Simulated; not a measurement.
# CH6AlNO: the cost of one run

Program: an electronic-structure code, driven from Python. Level of theory: r2SCAN+D3(BJ)/pcseg-2. These are calculated values, not measurements.

**1. The system**

Bond lengths: C1–N2 1.396 Å, N2–Al3 1.895 Å, Al3–O4 1.912 Å, C1–H5 1.150 Å, C1–H6 1.157 Å, C1–H7 1.131 Å, N2–H8 1.057 Å, Al3–H9 1.650 Å, O4–H10 0.940 Å. Angles: C1–N2–Al3 109.6°, C1–N2–H8 107.2°, Al3–N2–H8 105.0°, N2–C1–H5 111.5°, N2–C1–H6 113.0°, N2–C1–H7 114.4°, H5–C1–H6 104.3°, H5–C1–H7 106.5°, H6–C1–H7 106.4°, N2–Al3–O4 121.8°, N2–Al3–H9 121.5°, O4–Al3–H9 116.7°, Al3–O4–H10 102.3°.

No structure file is read: the coordinates are typed or built in the script.

**2. The script**

Contents of bde_ch6alno.py:

```python
"""X-H bond energies of CH6AlNO without relaxation."""

import dft as az

BASIS = "pcseg-2"
XC = "r2SCAN"
VDW = "d3bj"


def energy(molecule, charge=0, unpaired=0):
    calc = molecule.calculation().basis(gaussian=BASIS).functional(XC, dispersion=VDW)
    if charge:
        calc = calc.charge(charge)
    if unpaired:
        calc = calc.spin("collinear", total=unpaired)
    return calc.run().report["free_energy_ev"]

def without(molecule, index):
    rest = az.Crystal.molecule()
    for i, site in enumerate(molecule.cartesian_sites):
        if i != index:
            rest = rest.atom(site.symbol, site.position_ang)
    return rest

molecule = (
    az.Crystal.molecule()
    .atom("C", (-1.3064, 0.2424, -0.596))
    .atom("N", (-0.63, -0.8441, -0.0373))
    .atom("Al", (0.8263, -0.2187, 1.0015))
    .atom("O", (2.2306, 0.8317, 0.2387))
    .atom("H", (-2.198, -0.1011, -1.2364))
    .atom("H", (-1.7763, 0.9397, 0.1987))
    .atom("H", (-0.6675, 0.8987, -1.2602))
    .atom("H", (-0.1879, -1.3795, -0.8337))
    .atom("H", (0.9669, -0.5942, 2.602))
    .atom("H", (2.8254, 0.1739, -0.0742))
)

whole = energy(molecule, 0)
hydrogen = energy(az.Crystal.molecule().atom("H", (0, 0, 0)), 0, 1)
print(f"E(molecule) = {whole:.5f} eV, E(H) = {hydrogen:.5f} eV")
for index in [6, 7, 8]:
    radical = energy(without(molecule, index), 0, 1)
    print(f"H{index}: homolysis {23.060548 * (radical + hydrogen - whole):.1f} kcal/mol")
    anion = energy(without(molecule, index), -1)
    print(f"H{index}: loss of a proton {23.060548 * (anion - whole):.1f} kcal/mol")
```

**3. What the engine is handed**

The engine receives this input (first run):

```yaml
crystal:
  periodic: [false, false, false]
  atoms:
    - { symbol: C, position_ang: [-1.3064, 0.2424, -0.596] }
    - { symbol: "N", position_ang: [-0.63, -0.8441, -0.0373] }
    - { symbol: Al, position_ang: [0.8263, -0.2187, 1.0015] }
    - { symbol: O, position_ang: [2.2306, 0.8317, 0.2387] }
    - { symbol: H, position_ang: [-2.198, -0.1011, -1.2364] }
    - { symbol: H, position_ang: [-1.7763, 0.9397, 0.1987] }
    - { symbol: H, position_ang: [-0.6675, 0.8987, -1.2602] }
    - { symbol: H, position_ang: [-0.1879, -1.3795, -0.8337] }
    - { symbol: H, position_ang: [0.9669, -0.5942, 2.602] }
    - { symbol: H, position_ang: [2.8254, 0.1739, -0.0742] }
basis:
  gaussian:
    orbitals: pcseg-2
hamiltonian:
  xc: r2scan
  dispersion: d3bj
```

**4. Running it**

On the command line:

```sh
$ python bde_ch6alno.py
```

Q: Estimate wall time and peak memory on 1 thread of Intel Xeon Platinum 8259CL at 2.50GHz (Skylake/Cascade Lake), shared host.

About 76 s, with a peak of 0.36 GiB.
